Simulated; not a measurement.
# Ionising plutonium step by step, Pu⁴⁸⁺ to Pu⁷¹⁺

One table from this session's results is given with a row withheld; the runs are named, their logs left out.

Method: Dirac Kohn-Sham, exchange-only PBE, spin-unpolarised, spherical densities, finite nucleus; open shells fill j = l - 1/2 first. Code: a radial shooting solver on a logarithmic mesh, Libxc functionals.

**The atom as given**

* element: plutonium (Z = 94)
* charges: 48 to 71
* first configuration: [Kr] 4d10
* last configuration: [Ar] 3d5

Set-up of the first run:

Settings of this run:

```text
Z 94
configuration [Kr] 4d10
relativity Dirac
functional pbe,
spin unpolarised
j_filling energy
nucleus finite rms 5.8948 fm
c 137.035999084
```

Steps of the session up to this table: Pu⁴⁸⁺, [Kr] 4d10.

One table of the session follows, with a row left open; its other results are not shown here.

It belongs to the step «Pu⁴⁸⁺, [Kr] 4d10». Sizes of the orbitals, from the radial functions (bohr):

```
level     <r>  outermost maximum (interpolated)  90 % within  nodes
3p3/2  0.1510                             0.140        0.226      1
3d3/2  0.1300                             0.108        0.202      0
3d5/2       ?                                 ?            ?      ?
4s1/2  0.2912                             0.285        0.414      3
4p1/2  0.2867                             0.280        0.413      2
4p3/2  0.3155                             0.310        0.451      2
4d3/2  0.3037                             0.293        0.444      1
4d5/2  0.3115                             0.301        0.454      1
```

**Question.** Estimate the row for 3d5/2.

The run gave: <r>: 0.1353; outermost maximum (interpolated): 0.112; 90 % within: 0.208; nodes: 0. In the column «<r>» it lies between 3d3/2 (0.1300) and 3p3/2 (0.1510).

Limits of these values: Spin polarisation and multiplet splitting are left out, so open shells lie too high by an amount that depends on their filling.

Timing: 24 timed runs behind this needed 0.09 to 0.14 s of wall time each (median 0.11 s), on one thread (processor not recorded).
